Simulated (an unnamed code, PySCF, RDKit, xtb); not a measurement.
# CH8InOSi+: a search for the lowest isomer

Task: start from the formula CH8InOSi+ (charge +1), draw up candidate structures, narrow them down in stages, and characterise the one that lies lowest at 298.15 K.

The funnel: GFN2-xTB relaxations, single points with a density functional, relaxations at r2SCAN-D4/def2-SVP, harmonic vibrations, and a last energy at a higher level. All values are calculated.

6 further runs of the same task are left out: 1 that didn't finish, 5 set aside as unsound or not needed.

### Step 1. Possible bonding patterns

A program enumerates the bonding patterns with one Lewis structure each (two rings at most, one unusual centre or charged pair), with their diastereomers. O–O, O–halogen and N–halogen bonds and N–N–N chains are not drawn. That gives 29 candidates.

c019 C[O+]([SiH3])[InH2]; c099 C[OH+][InH2-][SiH2+]; c132 C[SiH2][OH+][InH2]; c136 C[Si+]([OH2+])[InH3-]; c184 C[OH+][SiH2][InH2]; c219 C[OH+][SiH+][InH3-]; c294 C[O+]([SiH2+])[InH3-]; c342 [OH2+]C[SiH+][InH3-]; c369 C[SiH+][InH2-][OH2+]; c380 [CH3][InH][SiH2][OH2+]; c382 [SiH3][OH+][CH2][InH2]; c429 C[SiH+][OH+][InH3-]; c441 [OH2+][InH][CH2][SiH3]; c490 C[SiH2][InH][OH2+]; c517 [CH3][In@H-]([OH2+])[SiH2+]; c631 C[Si@H]([OH2+])[InH2]; c685 [SiH3]C[OH+][InH2]; c693 [OH2+][SiH2][CH2][InH2]; c732 [CH3][InH2-][OH+][SiH2+]; c778 [OH2+][CH2][InH2-][SiH2+]; c796 [SiH2+]C[OH+][InH3-]; c817 [CH3][In]([OH2+])[SiH3]; c854 [CH3][InH2-][SiH+][OH2+]; c893 [OH2+]C[SiH2][InH2]; c936 C[OH+][InH][SiH3]; c942 [OH2+][C@H]([SiH3])[InH2]; c957 [OH2+][InH2-][CH2][SiH2+]; c988 [OH2+][CH2][InH][SiH3]; c994 [CH3][InH][OH+][SiH3].

Candidates are built by distance geometry, with a force field where one applies, in up to four conformers (letters a to d). 12 starts with atoms placed at random are added, to find patterns that the rules miss.

### Step 2. Cheap relaxation of all starts

All 68 starts are relaxed the same way. One of them, c817a (enumerated, embedded by distance geometry and UFF), in full:

start.xyz

```xyz
12
c817a
C      0.575780    -0.463944     0.770939
In    -0.222236     0.791693     0.154544
O     -2.218851     1.536410     0.859148
Si     1.588080     2.009845    -0.525026
H      0.221666    -0.270275     1.767215
H     -0.242814    -0.826936     0.156305
H      1.369414    -1.251706     0.805339
H     -1.941955     1.463917    -0.098300
H     -1.461770     2.005658     1.308086
H      0.477245     1.924452    -1.460717
H      2.626327     2.782393    -1.116469
H      1.104737     2.742632     0.726550
```

Started as:

```
$ xtb start.xyz --gfn 2 --opt --chrg 1
```

The program printed, cut to the lines that bear on the results:

```text
* xtb version 6.7.1
[...]
          :  # basis functions                  36          :
[...]
          :  # electrons                        24          :
[...]
          :  Hamiltonian                  GFN2-xTB          :
[...]
          :  net charge                          1          :
          :  unpaired electrons                  0          :
[...]
   *** convergence criteria satisfied after 22 iterations ***
[...]
   *** GEOMETRY OPTIMIZATION CONVERGED AFTER 88 ITERATIONS ***
[...]
   *** convergence criteria satisfied after 3 iterations ***
[...]
         ::                     SUMMARY                     ::
         :::::::::::::::::::::::::::::::::::::::::::::::::::::
         :: total energy             -12.909716724007 Eh    ::
         :: gradient norm              0.000677340060 Eh/a0 ::
         :: HOMO-LUMO gap              4.884646904159 eV    ::
         ::.................................................::
         :: SCC energy               -13.028729736474 Eh    ::
         :: -> isotropic ES            0.107999986232 Eh    ::
         :: -> anisotropic ES         -0.003174646187 Eh    ::
         :: -> anisotropic XC          0.003418710124 Eh    ::
         :: -> dispersion             -0.006405013433 Eh    ::
         :: repulsion energy           0.119013012467 Eh    ::
         :: add. restraining           0.000000000000 Eh    ::
         :: total charge               1.000000000000 e     ::
         :::::::::::::::::::::::::::::::::::::::::::::::::::::
[...]
        12        2.0000           -0.5300462             -14.4233 (HOMO)
        13                         -0.3505388              -9.5386 (LUMO)
[...]
          | TOTAL ENERGY              -12.909716724007 Eh   |
          | GRADIENT NORM               0.000677340060 Eh/α |
          | HOMO-LUMO GAP               4.884646904159 eV   |
           -------------------------------------------------
[...]
```

### Step 3. The minima found

59 of the 68 relaxations converged; 11 ended on a minimum already found. 48 distinct structures remain, the lowest 22 here:

```
label             start                     SMILES after     spin  energy (kcal/mol)           note
c994b             drawn          [CH4].[In].[OH][SiH3] ‡  singlet              -71.9     fell apart
c132a             drawn    [CH3][SiH2][OH].[H][H].[In] ‡  singlet              -51.9     fell apart
c631a             drawn    [CH3][SiH2][OH].[H][H].[In] ‡  singlet              -49.0     fell apart
c184a             drawn     [CH3][O][SiH3].[H][H].[In] ‡  singlet              -47.8     fell apart
c490a             drawn         [CH3][SiH3].[In].[OH2] ‡  singlet              -33.9     fell apart
c380c             drawn         [CH3][SiH3].[In].[OH2] ‡  singlet              -32.3     fell apart
c380a             drawn         [CH3][SiH3].[In].[OH2] ‡  singlet              -32.3     fell apart
c988c             drawn    [H][H].[In].[OH][CH2][SiH3] ‡  singlet              -13.1     fell apart
c988b  drawn and random    [H][H].[In].[OH][CH2][SiH3] ‡  singlet              -11.7     fell apart
c732a             drawn            [CH3][InH][OH+][SiH3]  singlet                0.0  bonds changed
c429a             drawn               C[SiH2][OH+][InH2]  singlet                8.2  bonds changed
c817b             drawn          [CH3][In][SiH3].[OH2] ‡  singlet                9.0  loosely bound
c184c             drawn    [CH3][OH].[H][H].[SiH2][In] ‡  singlet                9.2     fell apart
c693a             drawn  [CH2][SiH2].[H][H].[In].[OH2] ‡  singlet                9.3     fell apart
c936a             drawn          [CH3][OH].[SiH3][InH] ‡  singlet               15.1  loosely bound
c382a             drawn     [H][H].[SiH3][OH][CH2][In] ‡  singlet               17.3     fell apart
c294a             drawn          [CH3][O][SiH3].[InH2] ‡  singlet               28.4  loosely bound
 c993            random     [CH3][InH][SiH][OH].[H][H] ‡  singlet               29.6     fell apart
c441a             drawn           [OH2+][InH][CH2][SiH3]  singlet               37.0               
c369c             drawn          [CH3][SiH][InH2][OH2] ‡  singlet               40.9               
c369b             drawn          [CH3][SiH][InH2][OH2] ‡  singlet               40.9               
 c621            random         [CH3][SiH2].[OH][InH2] ‡  singlet               42.0      H-bridged
```

‡ marks the bonded skeleton alone, with all bonds drawn single: no Lewis structure was assigned that passes a check against the bond lengths.

### Step 4. Single points on the low minima

A choice of the minima (the low ones first, few conformers of a pattern, up to a cap) and the lowest that fell apart get a single point at r2SCAN-D4/def2-SVP on the tight-binding geometry, and one at HF/STO-3G for comparison. The lowest singlets are also tried as triplets at the same geometry (label ending in t). The first, c732a:

input.yaml

```yaml
crystal:
  periodic: [false, false, false]
  atoms:
    - {symbol: C, position_ang: [0.226717, -1.559804, 2.056433]}
    - {symbol: In, position_ang: [-0.877574, 0.312159, 1.555656]}
    - {symbol: O, position_ang: [-0.209843, 0.913474, -0.646658]}
    - {symbol: Si, position_ang: [0.788990, 0.230819, -1.857498]}
    - {symbol: H, position_ang: [1.272371, -1.333334, 1.855459]}
    - {symbol: H, position_ang: [-0.168600, -2.322700, 1.388040]}
    - {symbol: H, position_ang: [0.045515, -1.793968, 3.103640]}
    - {symbol: H, position_ang: [-1.926043, 1.713060, 1.639518]}
    - {symbol: H, position_ang: [1.065307, -1.062427, -1.232744]}
    - {symbol: H, position_ang: [-0.581570, 1.761754, -0.909130]}
    - {symbol: H, position_ang: [1.931306, 1.134929, -1.936933]}
    - {symbol: H, position_ang: [-0.063496, 0.190015, -3.039593]}
basis:
  gaussian:
    orbitals: def2-SVP
hamiltonian:
  xc: r2scan
  dispersion: d4
scf:
  lower_state_search: "off"
total_charge: 1
```

Started as:

```
$ dft run input.yaml --threads 2 --pin off --max-ram 4350MiB --events-out events.jsonl --progress --plain --runs-dir runs
```

The program printed, cut to the lines that bear on the results:

```text
Warning: RAYON_NUM_THREADS=2 ignored (pool sized by the plan → 2); use --threads N
Functional definition: r2SCAN
  name "r2SCAN"
[...]
1277 factors; their error is unknown
[...]
mean field -16254.36667610 eV, -597.3369577411 hartree, gradient 3.3e-6 eV, S^2 0.000000; 0 other end points of the search recorded, 0 dependent functions left out
reference -16254.36669074 eV, -597.3369582793 hartree; 28, 28 occupied and 84, 84 virtual orbitals, 1277 factors
Total energy: -16254.41620458 eV, -597.3387778791 hartree
Checks for a lower state left out: stability, starts, cluster_reference, orbital_swaps, neighbouring_geometries, increment
```

Wall time 2.4 s (2 threads of Arm Neoverse V1, shared host).

Relative energies in kcal/mol, each column from its lowest structure that stays in one piece:

```
 label                   SMILES     spin  GFN2-xTB  HF/STO-3G  r2SCAN-D4/def2-SVP
 c994b  [CH4].[In].[OH][SiH3] ‡  singlet     -71.9       35.7               -25.4
 c429a       C[SiH2][OH+][InH2]  singlet       8.2        0.0                 0.0
 c732a    [CH3][InH][OH+][SiH3]  singlet       0.0       14.9                 4.2
 c817b  [CH3][In][SiH3].[OH2] ‡  singlet       9.0       38.7                11.5
 c936a  [CH3][OH].[SiH3][InH] ‡  singlet      15.1       44.9                28.9
c817bt  [CH3][In][SiH3].[OH2] ‡  triplet         –          –                93.0
c732at    [CH3][InH][OH+][SiH3]  triplet         –          –               108.3
c429at       C[SiH2][OH+][InH2]  triplet         –          –               121.0
```

‡ marks the bonded skeleton alone, with all bonds drawn single: no Lewis structure was assigned that passes a check against the bond lengths.

### Step 5. Third filter: density-functional geometries

3 candidates are relaxed at r2SCAN-D4/def2-SVP (chosen among the lowest in one piece). The first, c429a:

input.yaml

```yaml
crystal:
  periodic: [false, false, false]
  atoms:
    - {symbol: C, position_ang: [1.011632, 2.166758, 0.520920]}
    - {symbol: In, position_ang: [1.350363, -1.322513, 0.511577]}
    - {symbol: O, position_ang: [-0.258026, -0.093282, -0.483276]}
    - {symbol: Si, position_ang: [-0.489508, 1.632949, -0.506048]}
    - {symbol: H, position_ang: [0.972230, 1.739361, 1.528166]}
    - {symbol: H, position_ang: [1.047186, 3.247419, 0.627280]}
    - {symbol: H, position_ang: [1.945977, 1.852792, 0.044420]}
    - {symbol: H, position_ang: [-1.788889, 1.804452, 0.141192]}
    - {symbol: H, position_ang: [-0.940185, -0.567416, -0.971071]}
    - {symbol: H, position_ang: [0.844560, -2.928886, 0.210601]}
    - {symbol: H, position_ang: [-0.427579, 1.960500, -1.929088]}
    - {symbol: H, position_ang: [2.569504, -0.390521, 1.211304]}
basis:
  gaussian: {orbitals: def2-SVP}
total_charge: 1
hamiltonian: {xc: {name: r2SCAN}, dispersion: d4}
scf: {lower_state_search: off}
relax: {f_tol: 0.003}
```

Started as:

```
$ dft run input.yaml --threads 2 --pin off --max-ram 4350MiB --events-out events.jsonl --progress --plain --runs-dir runs
```

The program printed, cut to the lines that bear on the results:

```text
Warning: RAYON_NUM_THREADS=2 ignored (pool sized by the plan → 2); use --threads N
[...]
[... 2 set-up lines as earlier in the session ...]
[...]
1277 factors; their error is unknown
[...]
mean field -16254.54608341 eV, -597.3435508383 hartree, gradient 8.5e-7 eV, S^2 0.000000; 0 other end points of the search recorded, 0 dependent functions left out
[...]
reference -16254.54609879 eV, -597.3435514037 hartree; 28, 28 occupied and 84, 84 virtual orbitals, 1277 factors
[...]
Atom 8 at    -0.873335    -0.668504    -0.837025 Å, force     0.001376     0.000246     0.000342 eV/Å
Atom 9 at     0.653615    -3.024750    -0.016279 Å, force     0.000388     0.000477     0.000717 eV/Å
Atom 10 at    -0.361225     1.897216    -1.893099 Å, force    -0.000064     0.000492     0.000250 eV/Å
Atom 11 at     2.446336    -0.507310     1.167631 Å, force     0.000001    -0.000573     0.000689 eV/Å
Dipole moment:    -0.146997    -0.044154    -0.088127 e Å
Checks for a lower state left out: stability, starts, cluster_reference, orbital_swaps, neighbouring_geometries, increment
```

It took 34 s on 2 threads of Arm Neoverse V1, shared host.

Energy change by step (eV): 0.0000, -0.1805, -0.2115, -0.2091, -0.2173, -0.2198, -0.2197, -0.2199, -0.2200, -0.2200, -0.2200.

After the run. Bond lengths: In2–O3 2.225 Å, C1–Si4 1.848 Å, O3–Si4 1.778 Å, C1–H5 1.101 Å, C1–H6 1.104 Å, C1–H7 1.101 Å, Si4–H8 1.484 Å, O3–H9 0.973 Å, In2–H10 1.682 Å, Si4–H11 1.484 Å, In2–H12 1.678 Å. Some angles: In2–O3–Si4 135.9°, C1–Si4–O3 106.3°, In2–O3–H9 111.9°, Si4–O3–H9 112.2°, O3–In2–H10 98.0°, O3–In2–H12 101.7°, C1–Si4–H8 114.4°, C1–Si4–H11 114.3°, O3–Si4–H8 104.2°, O3–Si4–H11 104.5°.

### Step 6. Ranking at r2SCAN-D4/def2-SVP

```
label     spin  r2SCAN-D4/def2-SVP (kcal/mol)  r2SCAN-D4/def2-SVP, relaxed (kcal/mol)  time                                   note
c429a  singlet                            0.0                                     0.0  34 s                                       
c732a  singlet                            4.2                                     4.2  71 s                                       
c817b  singlet                           11.5                                     9.3  96 s  rearranged to [CH3][In]([OH2+])[SiH3]
```

c429a: Bond lengths: In2–O3 2.225 Å, C1–Si4 1.848 Å, O3–Si4 1.778 Å, C1–H5 1.101 Å, C1–H6 1.104 Å, C1–H7 1.101 Å, Si4–H8 1.484 Å, O3–H9 0.973 Å, In2–H10 1.682 Å, Si4–H11 1.484 Å, In2–H12 1.678 Å. Some angles: In2–O3–Si4 135.9°, C1–Si4–O3 106.3°, In2–O3–H9 111.9°, Si4–O3–H9 112.2°, O3–In2–H10 98.0°, O3–In2–H12 101.7°, C1–Si4–H8 114.4°, C1–Si4–H11 114.3°, O3–Si4–H8 104.2°, O3–Si4–H11 104.5°.

c732a: Bond lengths: C1–In2 2.112 Å, In2–O3 2.273 Å, O3–Si4 1.754 Å, C1–H5 1.100 Å, C1–H6 1.100 Å, C1–H7 1.099 Å, In2–H8 1.687 Å, Si4–H9 1.481 Å, O3–H10 0.972 Å, Si4–H11 1.482 Å, Si4–H12 1.482 Å. Some angles: C1–In2–O3 102.6°, In2–O3–Si4 133.6°, C1–In2–H8 162.4°, O3–In2–H8 95.0°, In2–C1–H5 109.2°, In2–C1–H6 109.2°, In2–C1–H7 109.3°, In2–O3–H10 112.4°, Si4–O3–H10 114.0°, O3–Si4–H9 102.1°.

c817b: Bond lengths: C1–In2 2.130 Å, In2–O3 2.320 Å, In2–Si4 2.577 Å, C1–H5 1.099 Å, C1–H6 1.101 Å, C1–H7 1.101 Å, O3–H8 0.970 Å, O3–H9 0.971 Å, Si4–H10 1.487 Å, Si4–H11 1.490 Å, Si4–H12 1.487 Å. Some angles: C1–In2–O3 94.8°, C1–In2–Si4 165.6°, O3–In2–Si4 99.6°, In2–C1–H5 110.1°, In2–C1–H6 109.2°, In2–C1–H7 109.2°, In2–O3–H8 127.8°, In2–O3–H9 125.5°, In2–Si4–H10 106.8°, In2–Si4–H11 106.0°.

### Step 7. Vibrations and thermal terms

The lowest few in one piece go on as finalists. Harmonic vibrations at r2SCAN-D4/def2-SVP test each finalist and give the zero-point energy and the thermal terms. The first, c429a:

input.yaml

```yaml
crystal:
  periodic: [false, false, false]
  atoms:
    - {symbol: C, position_ang: [1.006361, 2.309502, 0.522197]}
    - {symbol: In, position_ang: [1.358945, -1.577678, 0.469503]}
    - {symbol: O, position_ang: [-0.158617, -0.190250, -0.381825]}
    - {symbol: Si, position_ang: [-0.384516, 1.571700, -0.445571]}
    - {symbol: H, position_ang: [1.001357, 2.000460, 1.579132]}
    - {symbol: H, position_ang: [0.881841, 3.406214, 0.509842]}
    - {symbol: H, position_ang: [1.993183, 2.096766, 0.082495]}
    - {symbol: H, position_ang: [-1.726678, 1.788247, 0.148976]}
    - {symbol: H, position_ang: [-0.873335, -0.668504, -0.837025]}
    - {symbol: H, position_ang: [0.653615, -3.024750, -0.016279]}
    - {symbol: H, position_ang: [-0.361225, 1.897216, -1.893099]}
    - {symbol: H, position_ang: [2.446336, -0.507310, 1.167631]}
basis:
  gaussian: {orbitals: def2-SVP}
total_charge: 1
magnetization: {spin_polarized: false}
hamiltonian: {xc: {name: r2SCAN}, dispersion: d4}
scf: {lower_state_search: off}
phonons: {}
```

Started as:

```
$ dft run input.yaml --threads 2 --pin off --max-ram 4350MiB --events-out events.jsonl --progress --plain --runs-dir runs
```

The program printed, cut to the lines that bear on the results:

```text
Warning: RAYON_NUM_THREADS=2 ignored (pool sized by the plan → 2); use --threads N
[... 2 set-up lines as earlier in the session ...]
[...]
1277 factors; their error is unknown
[...]
mean field -16254.76682986 eV, -597.3516631205 hartree, gradient 9.0e-6 eV, S^2 0.000000; 0 other end points of the search recorded, 0 dependent functions left out
[...]
reference -16254.76684518 eV, -597.3516636837 hartree; 28, 28 occupied and 84, 84 virtual orbitals, 1277 factors
[...]
Atom 11 at     2.446336    -0.507310     1.167631 Å, force    -0.000003    -0.000826     0.000800 eV/Å
Dipole moment:    -0.146995    -0.044141    -0.088125 e Å
Vibrations: 22.00 99.01 106.74 202.02 219.75 317.39 413.45 416.85 490.21 606.47 607.53 668.49 716.19 722.89 764.84 873.27 909.94 961.49 1097.52 1275.52 1417.47 1423.41 1914.68 1981.00 2274.77 2288.98 3040.06 3137.05 3159.22 3764.53 cm⁻¹, zero-point energy 2.225065 eV
Checks for a lower state left out: stability, starts, cluster_reference, orbital_swaps, neighbouring_geometries, increment
```

Run time: 3.1 min. Hardware: 2 threads of Arm Neoverse V1, shared host.

### Step 8. Thermal terms of the finalists

At 298.15 K and 1 atm, ideal gas, rigid rotor and harmonic oscillator:

```
label                   SMILES     spin  point group  lowest mode (cm⁻¹)  zero-point (kcal/mol)  G − E (kcal/mol)
c429a       C[SiH2][OH+][InH2]  singlet           C1                  22                   51.3              29.4
c732a    [CH3][InH][OH+][SiH3]  singlet           Cs                  28                   51.7              29.2
c817b  [CH3][In]([OH2+])[SiH3]  singlet           Cs                  27                   52.7              29.4
```

### Step 9. The final energy

Single points at CCSD(T)/def2-SVP + MP2/def2-TZVPP - MP2/def2-SVP on the refined geometries decide the order.

c429a, CCSD(T)/def2-SVP:

Changes to input.yaml since step 7:

```diff
@@ -16,7 +16,7 @@
 basis:
-  gaussian: {orbitals: def2-SVP}
+  gaussian:
+    orbitals: def2-SVP
 total_charge: 1
-magnetization: {spin_polarized: false}
-hamiltonian: {xc: {name: r2SCAN}, dispersion: d4}
-scf: {lower_state_search: off}
-phonons: {}
+correlation:
+  method: ccsd_t
+  frozen_orbitals: {Si: 5, H: 0, C: 1, In: 4, O: 1}
```

Started as:

```
$ dft run input.yaml --threads 2 --pin off --max-ram 4350MiB --events-out events.jsonl --progress --plain --runs-dir runs
```

The program printed, cut to the lines that bear on the results:

```text
Warning: RAYON_NUM_THREADS=2 ignored (pool sized by the plan → 2); use --threads N
Functional definition: HF
  name "HF"
[...]
1194 factors; integrals over basis functions are off by at most 1.3e-3 eV
[...]
mean field -16195.42080256 eV, -595.1707368435 hartree, gradient 1.6e-6 eV, S^2 0.000000; 0 other end points of the search recorded, 0 dependent functions left out
11 core orbitals not correlated: weight in the atoms' cores, before any rotation towards them, 1.000 or more for the frozen orbitals, at most 0.000 for the correlated occupied ones
reference -16195.42080256 eV, -595.1707368435 hartree; 17, 17 occupied and 84, 84 virtual orbitals, 1194 factors
second order -14.13168951 eV of doubles, -0.00000000 eV of singles
cycle   1  -15.07209755 eV  change   -9.4e-1 eV  update   9.3e-2
[...]
cycle   8  -15.64120580 eV  change    8.6e-6 eV  update   4.1e-5
perturbative correction -0.37356385 eV, -0.0137282183 hartree
Total energy: -16211.43557221 eV, -595.7592687729 hartree
```

Run time: 14 s. Hardware: 2 threads of Arm Neoverse V1, shared host; peak memory 0.58 GiB.

### Step 10. c429a at MP2/def2-TZVPP

Changes to input.yaml since step 9:

```diff
@@ -16,7 +16,4 @@
 basis:
-  gaussian:
-    orbitals: def2-SVP
+  gaussian: {orbitals: def2-TZVPP}
 total_charge: 1
-correlation:
-  method: ccsd_t
-  frozen_orbitals: {Si: 5, H: 0, C: 1, In: 4, O: 1}
+correlation: {method: mp2, frozen_orbitals: {Si: 5, H: 0, C: 1, In: 4, O: 1}}
```

Started as:

```
$ dft run input.yaml --threads 2 --pin off --max-ram 4350MiB --events-out events.jsonl --progress --plain --runs-dir runs
```

The program printed, cut to the lines that bear on the results:

```text
Warning: RAYON_NUM_THREADS=2 ignored (pool sized by the plan → 2); use --threads N
[... 2 set-up lines as earlier in the session ...]
[...]
1720 factors; integrals over basis functions are off by at most 1.2e-3 eV
[...]
mean field -16202.24169209 eV, -595.4213999104 hartree, gradient 1.5e-6 eV, S^2 0.000000; 0 other end points of the search recorded, 0 dependent functions left out
11 core orbitals not correlated: weight in the atoms' cores, before any rotation towards them, 1.000 or more for the frozen orbitals, at most 0.000 for the correlated occupied ones
reference -16202.24169209 eV, -595.4213999104 hartree; 17, 17 occupied and 238, 238 virtual orbitals, 1720 factors
second order -22.53206528 eV of doubles, -0.00000000 eV of singles
Total energy: -16224.77375737 eV, -596.2494380367 hartree
```

It took 7.8 s on 2 threads of Arm Neoverse V1, shared host; peak memory 0.71 GiB.

(Continued in part 2 of 2.)
